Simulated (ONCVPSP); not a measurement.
**Pseudopotential generation for germanium: ONCV, LDA (Perdew-Wang 92)**

Aim: build the potential from the settings below, then test how well it stands in for the atom: other configurations, scattering, ghost states and the plane-wave cutoff that it needs.

Program: ONCVPSP 4.0.1.1 (patched build). Reference atom: LDA (Perdew-Wang 92), scalar-relativistic, spherical and spin-unpolarised. All values are calculated.

### Step 1. The atom and the settings

Typed settings, in words:

| Item | Value |
| --- | --- |
| element | germanium (Ge, Z = 32) |
| type | optimised norm-conserving Vanderbilt (ONCV) |
| frozen core | [Ne] |
| valence charge | 22 |
| reference configuration | 3s2 3p6 3d10 4s2 4p2 |
| partial waves | 3s+4s: rc 1.00 bohr, ncon 5, nbas 8, qcut 12.9 1/bohr, 2 projectors; 3p+4p: rc 1.00 bohr, ncon 5, nbas 9, qcut 15 1/bohr, 2 projectors; 3d: rc 1.10 bohr, ncon 4, nbas 8, qcut 15.5 1/bohr, 2 projectors, debl 0.3 Ha |
| local potential | polynomial inside 0.95 bohr (lpopt 4, dvloc0 6 Ha) |
| core correction | Teter function, fcfact 6, rcfact 1.55 |

The nodes and maxima of the atom's own shells, from an earlier all-electron run, set the scale for the radii.

All-electron outer shells of the reference configuration (LDA (PZ), scalar-relativistic, ld1.x):

```
shell  level (eV)  outermost node (bohr)  outermost maximum (bohr)
   2s    -1369.45                   0.06                      0.18
   2p    -1198.06                      –                      0.14
   3s     -167.73                   0.26                      0.54
   3p     -115.38                   0.23                      0.54
   3d      -29.55                      –                      0.50
   4s      -11.95                   0.77                      1.73
   4p       -4.05                   0.82                      2.19
```

### Step 2. Generation

Contents of Ge.dat:

```
# ATOM AND REFERENCE CONFIGURATION
# atsym  z   nc   nv     iexc    psfile
  Ge 32.00    3    5  -001012      upf
#
#   n    l    f
    1    0    2.00
    2    0    2.00
    2    1    6.00
    3    0    2.00
    3    1    6.00
    3    2   10.00
    4    0    2.00
    4    1    2.00
#
# PSEUDOPOTENTIAL AND OPTIMIZATION
# lmax
    2
#
#   l,   rc,      ep,       ncon, nbas, qcut
    0    1.00    0.00    5    8   12.90
    1    1.00    0.00    5    9   15.00
    2    1.10    0.00    4    8   15.50
#
# LOCAL POTENTIAL
# lloc, lpopt,  rc(5),   dvloc0
    4    4    0.95    6.00
#
# VANDERBILT-KLEINMAN-BYLANDER PROJECTORs
# l, nproj, debl
    0    2    1.60
    1    2    2.80
    2    2    0.30
#
# MODEL CORE CHARGE
# icmod, fcfact, rcfact
    3    6.00    1.55
#
# LOG DERIVATIVE ANALYSIS
# epsh1, epsh2, depsh
   -8.00    5.00    0.04
#
# OUTPUT GRID
# rlmax, drl
    6.00    0.01
#
# TEST CONFIGURATIONS
# ncnf
    4
# nvcnf
#   n    l    f
    5
    3    0    2.00
    3    1    6.00
    3    2   10.00
    4    0    2.00
    4    1    1.00
#
    5
    3    0    2.00
    3    1    6.00
    3    2   10.00
    4    0    2.00
    4    1    0.00
#
    5
    3    0    2.00
    3    1    6.00
    3    2   10.00
    4    0    1.00
    4    1    0.00
#
    5
    3    0    2.00
    3    1    6.00
    3    2   10.00
    4    0    0.00
    4    1    0.00
#
```

Run with:

```console
oncvpsp.x < Ge.dat > Ge.out
```

The output, Ge.out (without the consistency checks and plot data):

```text
ONCVPSP  (Optimized Norm-Conservinng Vanderbilt PSeudopotential)
scalar-relativistic version 4.0.1.1, modified

#   n    l    f        energy (Ha)
    1    0    2.00    -4.0208007E+02
    2    0    2.00    -5.0326278E+01
    2    1    6.00    -4.4027711E+01
    3    0    2.00    -6.1642947E+00
    3    1    6.00    -4.2403417E+00
    3    2   10.00    -1.0862891E+00
    4    0    2.00    -4.3899520E-01
    4    1    2.00    -1.4871438E-01

Reference configufation results
  iterations    27
  all-electron total energy (Ha)   -2.09589946D+03

Begin loop to  construct optimized pseudo wave functions
and semi-local pseudopoentials for all angular momenta

Calculating optimized projector #   1

 for l=   0

    Fraction of norm inside rc  0.930263
    Optimizing pswf for qcut=  12.90 a_B^-1,  ecut=  83.19 Ha
    Residual kinetic energy error=  5.15D-05 Ha

    Energy error per electron        Cutoff
         Ha          eV             Ha
         0.01000     0.27211       55.09
         0.00100     0.02721       68.45
         0.00010     0.00272       79.60
         0.00001     0.00027      159.94

Calculating optimized projector #   2

 for l=   0

    Fraction of norm inside rc  0.046993
    Optimizing pswf for qcut=  12.90 a_B^-1,  ecut=  83.19 Ha
    Residual kinetic energy error=  1.80D-05 Ha

    Energy error per electron        Cutoff
         Ha          eV             Ha
         0.01000     0.27211       42.07
         0.00100     0.02721       60.95
         0.00010     0.00272       73.98
         0.00001     0.00027       90.04

Calculating optimized projector #   1

 for l=   1

    Fraction of norm inside rc  0.901393
    Optimizing pswf for qcut=  14.99 a_B^-1,  ecut= 112.39 Ha
    Residual kinetic energy error=  4.12D-07 Ha

    Energy error per electron        Cutoff
         Ha          eV             Ha
         0.01000     0.27211       48.00
         0.00100     0.02721       59.90
         0.00010     0.00272       69.53
         0.00001     0.00027       77.33

Calculating optimized projector #   2

 for l=   1

    Fraction of norm inside rc  0.022825
    Optimizing pswf for qcut=  14.99 a_B^-1,  ecut= 112.39 Ha
    Residual kinetic energy error=  6.73D-08 Ha

    Energy error per electron        Cutoff
         Ha          eV             Ha
         0.01000     0.27211       32.25
         0.00100     0.02721       46.22
         0.00010     0.00272       58.05
         0.00001     0.00027       67.65

WARNING wellstate: negative energy specified for n= 4 l=  2
WARNING scattering state with energy  0.25000000
WARNING will be used for the first projector

   Wellstate for l =  2  n =  4
     eigenvalue =   0.2500
     asymptotic potential =   0.7500
     half-point radius =  6.1525

Calculating optimized projector #   1

 for l=   2

    Fraction of norm inside rc  0.845973
    Optimizing pswf for qcut=  15.49 a_B^-1,  ecut= 119.96 Ha
    Residual kinetic energy error=  7.14D-07 Ha

    Energy error per electron        Cutoff
         Ha          eV             Ha
         0.01000     0.27211       79.17
         0.00100     0.02721       92.09
         0.00010     0.00272      102.56
         0.00001     0.00027      110.77

Calculating optimized projector #   2

 for l=   2

    Fraction of norm inside rc  0.018593
    Optimizing pswf for qcut=  15.49 a_B^-1,  ecut= 119.96 Ha
    Residual kinetic energy error=  8.74D-08 Ha

    Energy error per electron        Cutoff
         Ha          eV             Ha
         0.01000     0.27211       55.98
         0.00100     0.02721       75.29
         0.00010     0.00272       90.56
         0.00001     0.00027      102.33

Construct Vanderbilt / Kleinmman-Bylander projectors

B matrix Hermiticity error, ll=   0
   1   2    1.0329E-03

  Orthonormal projector coefficients -1.6713E+02 -4.6976E+00

B matrix Hermiticity error, ll=   1
   1   2    4.8831E-04

  Orthonormal projector coefficients -1.1550E+01 -2.6020E+00

B matrix Hermiticity error, ll=   2
   1   2    1.0491E-04

  Orthonormal projector coefficients -2.5762E+01 -7.5332E+00

Model core correction analysis
  based on d2Exc/dn_idn_j

d2excae - all-electron derivatives

   -4.420613D-02   -4.182274D-02   -3.443920D-02   -3.128367D-03
   -1.445651D-03
   -4.182282D-02   -4.066841D-02   -3.380097D-02   -3.634294D-03
   -1.676353D-03
   -3.443941D-02   -3.380110D-02   -3.243241D-02   -6.296945D-03
   -3.032316D-03
   -3.128354D-03   -3.634231D-03   -6.296516D-03   -2.897478D-02
   -2.278963D-02
   -1.445663D-03   -1.676354D-03   -3.032206D-03   -2.278919D-02
   -2.449923D-02

d2excps - pseudofunction derivatives with no core correction

   -4.722567D-02   -4.487809D-02   -3.854731D-02   -3.553519D-03
   -1.665830D-03
   -4.487823D-02   -4.339622D-02   -3.801248D-02   -3.984619D-03
   -1.849578D-03
   -3.854747D-02   -3.801259D-02   -3.518336D-02   -6.447359D-03
   -3.138537D-03
   -3.553547D-03   -3.984569D-03   -6.446933D-03   -2.901638D-02
   -2.280877D-02
   -1.665853D-03   -1.849586D-03   -3.138429D-03   -2.280833D-02
   -2.450803D-02

rms 2nd derivative error    2.124688E-03

rmatch, rhocmatch    0.3115  113.3688

Teter function model core charge with specified parameters

d2excps - pseudofunction derivatives with core correction

   -3.943714D-02   -3.843898D-02   -3.464067D-02   -2.903945D-03
   -1.370974D-03
   -3.843900D-02   -3.770546D-02   -3.436936D-02   -3.457963D-03
   -1.592602D-03
   -3.464072D-02   -3.436940D-02   -3.261512D-02   -6.142181D-03
   -2.980199D-03
   -2.903918D-03   -3.457892D-03   -6.141749D-03   -2.896111D-02
   -2.278417D-02
   -1.370979D-03   -1.592599D-03   -2.980088D-03   -2.278373D-02
   -2.449622D-02

rms 2nd derivative error    1.488955E-03

Pseudoatom total energy -289.973186

Diagnostic tests using Vanderbilt-Kleinman-Bylander pseudopotentials
  1 or more projectors used as specified by nproj input data

   l    rcore       rmatch      e in        delta e   norm test  slope test

   0   1.0001943   1.0305623  -6.1642947   0.0000931   1.0001422   1.0001403
   0   1.0001943   1.0305623  -0.4389952   0.0000232   1.0001011   1.0000780

   1   1.0001943   1.0305623  -4.2403417  -0.0000296   1.0002995   1.0003141
   1   1.0001943   1.0305623  -0.1487144   0.0000139   1.0001126   1.0001056

   2   1.1006571   1.1340755  -1.0862891  -0.0000128   1.0002128   1.0002387
   2   1.1006571   1.1340755   0.2500000   0.0000006   1.0003627   1.0003627

 Testing for bound ghosts
   n   l    E NL Schr. Eq   E Basis Diag.   E Cutoff

       0                     -129.028222    263.79  WARNING - GHOST(-)
   1   0       -6.164202       -6.164196    263.79
   2   0       -0.438972       -0.219610    263.79

   2   1       -4.240371       -4.240335    396.12
   3   1       -0.148700        0.258301    396.12

   3   2       -1.086302       -1.085164    284.82

 Testing for highly-localized positive-energy ghosts
       l    <radius>/rc     E Basis Diag.   E Cutoff

Test configuration 0

   n   l     f        eae           eps        diff
   1   0  2.0000 -402.08006791
   2   0  2.0000  -50.32627815
   2   1  6.0000  -44.02771123
   3   0  2.0000   -6.16429471   -6.16420158    9.31D-05
   3   1  6.0000   -4.24034169   -4.24037133   -2.96D-05
   3   2 10.0000   -1.08628908   -1.08630192   -1.28D-05
   4   0  2.0000   -0.43899520   -0.43897203    2.32D-05
   4   1  2.0000   -0.14871438   -0.14870047    1.39D-05

    Total energies and differences
      AE_ref= -2.09589946D+03  AE_tst= -2.09589946D+03  dif=  0.00D+00
      PS_ref= -2.89973186D+02  PS_tst= -2.89973186D+02  dif=  3.91D-10
      PSP excitation error= -3.91D-10

Test configuration 1

   n   l     f        eae           eps        diff
   1   0  2.0000 -402.41701054
   2   0  2.0000  -50.66024650
   2   1  6.0000  -44.36208384
   3   0  2.0000   -6.49803710   -6.49798198    5.51D-05
   3   1  6.0000   -4.57407500   -4.57410324   -2.82D-05
   3   2 10.0000   -1.41913436   -1.41922800   -9.36D-05
   4   0  2.0000   -0.74021131   -0.74017504    3.63D-05
   4   1  1.0000   -0.42146137   -0.42143388    2.75D-05

    Total energies and differences
      AE_ref= -2.09589946D+03  AE_tst= -2.09561905D+03  dif=  2.80D-01
      PS_ref= -2.89973186D+02  PS_tst= -2.89692757D+02  dif=  2.80D-01
      PSP excitation error= -1.66D-05

Test configuration 2

   n   l     f        eae           eps        diff
   1   0  2.0000 -402.82842097
   2   0  2.0000  -51.06508515
   2   1  6.0000  -44.76777488
   3   0  2.0000   -6.90192104   -6.90200482   -8.38D-05
   3   1  6.0000   -4.97785661   -4.97792862   -7.20D-05
   3   2 10.0000   -1.82088312   -1.82115587   -2.73D-04
   4   0  2.0000   -1.08894223   -1.08888873    5.35D-05

    Total energies and differences
      AE_ref= -2.09589946D+03  AE_tst= -2.09504172D+03  dif=  8.58D-01
      PS_ref= -2.89973186D+02  PS_tst= -2.89115386D+02  dif=  8.58D-01
      PSP excitation error= -6.16D-05

Test configuration 3

   n   l     f        eae           eps        diff
   1   0  2.0000 -403.35892087
   2   0  2.0000  -51.58296644
   2   1  6.0000  -45.28677520
   3   0  2.0000   -7.41979906   -7.42040420   -6.05D-04
   3   1  6.0000   -5.49515852   -5.49556773   -4.09D-04
   3   2 10.0000   -2.33293259   -2.33378617   -8.54D-04
   4   0  1.0000   -1.50292907   -1.50285920    6.99D-05

    Total energies and differences
      AE_ref= -2.09589946D+03  AE_tst= -2.09374760D+03  dif=  2.15D+00
      PS_ref= -2.89973186D+02  PS_tst= -2.87821180D+02  dif=  2.15D+00
      PSP excitation error= -1.40D-04

Test configuration 4

psatom: WARNING lschvkbb convergence error n,l,iter=   3   1   4
ea(ii),et,emin,emax -1.615453E-01 -1.776999E-01 -1.776999E-01 -1.776999E-01
run_config: WARNING for fully non-local PS atom, stg. 1
 WARNING no output for configuration 5
```

Wall time 4.3 s (1 thread of Intel Xeon Platinum 8488C, shared host).

The projector energies used in the d channel were -1.086, 0.250 Ha; the program set a typed value aside.

Partial waves on a coarse radial grid (AE all-electron, PS pseudo):

| r (bohr) | 3d AE | 3d PS | 3p AE | 3p PS |
| --- | --- | --- | --- | --- |
| 0.055 | 0.0429 | 0.0063 | -0.4619 | 0.0387 |
| 0.110 | 0.2027 | 0.0468 | -0.7157 | 0.1486 |
| 0.165 | 0.4271 | 0.1450 | -0.5175 | 0.3155 |
| 0.220 | 0.6531 | 0.3064 | -0.0917 | 0.5181 |
| 0.275 | 0.8444 | 0.5168 | 0.3683 | 0.7317 |
| 0.330 | 0.9873 | 0.7471 | 0.7602 | 0.9326 |
| 0.385 | 1.0815 | 0.9632 | 1.0472 | 1.1012 |
| 0.440 | 1.1330 | 1.1346 | 1.2285 | 1.2243 |
| 0.495 | 1.1502 | 1.2424 | 1.3195 | 1.2963 |
| 0.550 | 1.1416 | 1.2826 | 1.3409 | 1.3187 |
| 0.605 | 1.1147 | 1.2645 | 1.3128 | 1.2981 |
| 0.660 | 1.0752 | 1.2050 | 1.2513 | 1.2439 |
| 0.715 | 1.0277 | 1.1234 | 1.1693 | 1.1665 |
| 0.770 | 0.9754 | 1.0360 | 1.0765 | 1.0757 |
| 0.825 | 0.9208 | 0.9532 | 0.9796 | 0.9794 |
| 0.880 | 0.8656 | 0.8796 | 0.8832 | 0.8830 |
| 0.935 | 0.8110 | 0.8155 | 0.7904 | 0.7902 |
| 0.990 | 0.7578 | 0.7586 | 0.7031 | 0.7029 |
| 1.045 | 0.7065 | 0.7064 | 0.6222 | 0.6221 |
| 1.100 | 0.6575 | 0.6574 | 0.5484 | 0.5482 |
| 1.155 | 0.6110 | 0.6109 | 0.4816 | 0.4815 |
| 1.210 | 0.5671 | 0.5670 | 0.4216 | 0.4215 |
| 1.265 | 0.5259 | 0.5257 | 0.3682 | 0.3681 |
| 1.320 | 0.4872 | 0.4871 | 0.3208 | 0.3207 |
| 1.375 | 0.4510 | 0.4509 | 0.2789 | 0.2788 |
| 1.430 | 0.4173 | 0.4172 | 0.2422 | 0.2421 |

Densities times 4π (e/bohr³); a dash where the program caps the true core:

| r (bohr) | pseudo valence | true core | model core |
| --- | --- | --- | --- |
| 0.055 | 15.36 | – | 652.6 |
| 0.165 | 44.56 | – | 468.2 |
| 0.275 | 95.79 | 228.3 | 235.5 |
| 0.385 | 130.3 | 26.48 | 78.46 |
| 0.495 | 119.6 | 2.803 | 15.28 |
| 0.605 | 81.54 | 0.2872 | 1.222 |
| 0.715 | 46.26 | 0.02933 | 0.002168 |
| 0.825 | 24.59 | 0.003012 | 0.01303 |
| 0.935 | 13.35 | 0.0003093 | 0.0004806 |
| 1.045 | 7.657 | 3.247e-05 | 0.0006319 |
| 1.155 | 4.647 | 3.473e-06 | 0.0001133 |
| 1.265 | 3.001 | 3.869e-07 | 4.855e-05 |
| 1.375 | 2.07 | 0 | 2.853e-05 |

### Step 3. Transferability, from the output's test configurations

1 test gave no usable energy difference (3s2 3p6 3d10 4s0 4p0).

Energies count from the reference configuration 3s2 3p6 3d10 4s2 4p2; the error is all-electron less pseudo.

| valence configuration | charge | ΔE all-electron (eV) | error AE − PS (meV) |
| --- | --- | --- | --- |
| 3s2 3p6 3d10 4s2 4p1 | +1 | 7.630 | -0.5 |
| 3s2 3p6 3d10 4s2 4p0 | +2 | 23.340 | -1.7 |
| 3s2 3p6 3d10 4s1 4p0 | +3 | 58.555 | -3.8 |

### Step 4. Logarithmic derivatives

Taken from the files of the generation run. The phase is arctan(r·R′/R) of the radial function R, unwrapped, with energies in Ha. A pole is an energy at which the radial function vanishes at the test radius. The pseudo phase is shifted by a multiple of π to meet the all-electron one at the reference energy. Levels narrower than the energy grid can be missing from the poles. The last column is the largest difference on the grid between −0.5 and +0.5 Ha.

| channel | radius (bohr) | reference (Ha) | poles AE | poles PS | window around the reference with phases within 0.05 rad (Ha) | largest difference near zero (rad) |
| --- | --- | --- | --- | --- | --- | --- |
| s | 1.01 | -0.44 | -4.89 | -4.89 | the whole range | 0.000 |
| p | 1.01 | -0.15 | -2.82 | -2.82 | the whole range | 0.000 |
| d | 1.11 | -1.09 | -0.08 | -0.08 | the whole range | 0.000 |

Phases (rad) along the scan:

| E (Ha) | s AE | s PS | d AE | d PS |
| --- | --- | --- | --- | --- |
| -7.96 | 0.309 | 0.311 | 1.268 | 1.268 |
| -7.24 | -0.559 | -0.559 | 1.246 | 1.246 |
| -6.52 | -1.155 | -1.155 | 1.219 | 1.219 |
| -5.80 | -1.412 | -1.412 | 1.183 | 1.183 |
| -5.08 | -1.546 | -1.546 | 1.135 | 1.135 |
| -4.36 | -1.631 | -1.631 | 1.063 | 1.063 |
| -3.64 | -1.695 | -1.695 | 0.946 | 0.946 |
| -2.92 | -1.750 | -1.750 | 0.711 | 0.711 |
| -2.20 | -1.802 | -1.802 | 0.121 | 0.121 |
| -1.48 | -1.856 | -1.856 | -0.856 | -0.856 |
| -0.76 | -1.915 | -1.915 | -1.358 | -1.358 |
| -0.04 | -1.987 | -1.987 | -1.580 | -1.580 |
| 0.68 | -2.078 | -2.078 | -1.720 | -1.720 |
| 1.40 | -2.202 | -2.202 | -1.839 | -1.839 |
| 2.12 | -2.381 | -2.379 | -1.971 | -1.970 |
| 2.84 | -2.644 | -2.639 | -2.149 | -2.147 |
| 3.56 | -3.011 | -3.002 | -2.433 | -2.429 |
| 4.28 | -3.426 | -3.412 | -2.910 | -2.900 |
| 5.00 | -3.774 | -3.759 | -3.503 | -3.488 |

### Step 5. Convergence and ghost test

Read off the output, the cutoffs (Ha) at which the residual kinetic energy of the hardest occupied pseudo-wave falls to 1 and 0.1 mHa per electron: 92 Ha and 103 Ha.

The program's own ghost test: GHOST(-) flagged for s at -3511.0 eV; no localised positive-energy state flagged.

Cutoff (Ha) at which the first wave of each channel reaches a given error (Ha per electron):

| error | s | p | d |
| --- | --- | --- | --- |
| 1.0e-02 | 55.1 | 48.0 | 79.2 |
| 3.2e-03 | 62.3 | 54.2 | 85.8 |
| 1.0e-03 | 68.5 | 59.9 | 92.1 |
| 3.2e-04 | 73.6 | 65.0 | 97.8 |
| 1.0e-04 | 79.6 | 69.5 | 102.6 |
| 3.2e-05 | 103.2 | 73.3 | 106.9 |
| 1.0e-05 | 159.9 | 77.3 | 110.8 |

### Step 6. What came out

| quantity | value |
| --- | --- |
| cutoffs for 1 and 0.1 mHa per electron, occupied waves | 92 Ha and 103 Ha |
| bound ghosts | s at -3511.04 eV |
| GHOST(+) flags | none at low energy |
| largest test error (AE − PS) | -3.8 meV, for 3s2 3p6 3d10 4s1 4p0 (1 test unsolved) |
| largest phase difference near zero energy, channels read | 0.000 rad |
| rms error of d²Exc/dn², without and with the model core | 2.12 and 1.49 mHa |
| projector energies reset by the program | d: -1.086, 0.250 Ha |

What this shows: It has a bound ghost (s), a state that the atom doesn't have, and that rules the file out. The worst unpolarised test, 3s2 3p6 3d10 4s1 4p0, is off by 3.8 meV on 58.6 eV; by total energies transferability rates as very good where solved. Atomic tests can pass in spite of a ghost, since they solve only for the levels asked. Of the tests 1 gave no usable energy difference, which is a warning in itself. It counts as very hard, with 92 Ha needed at the looser tolerance. At the looser tolerance the 3d wave is the slowest; 3s needs 68 Ha. Near zero energy the phases of the channels with partial waves agree within 0.001 rad.
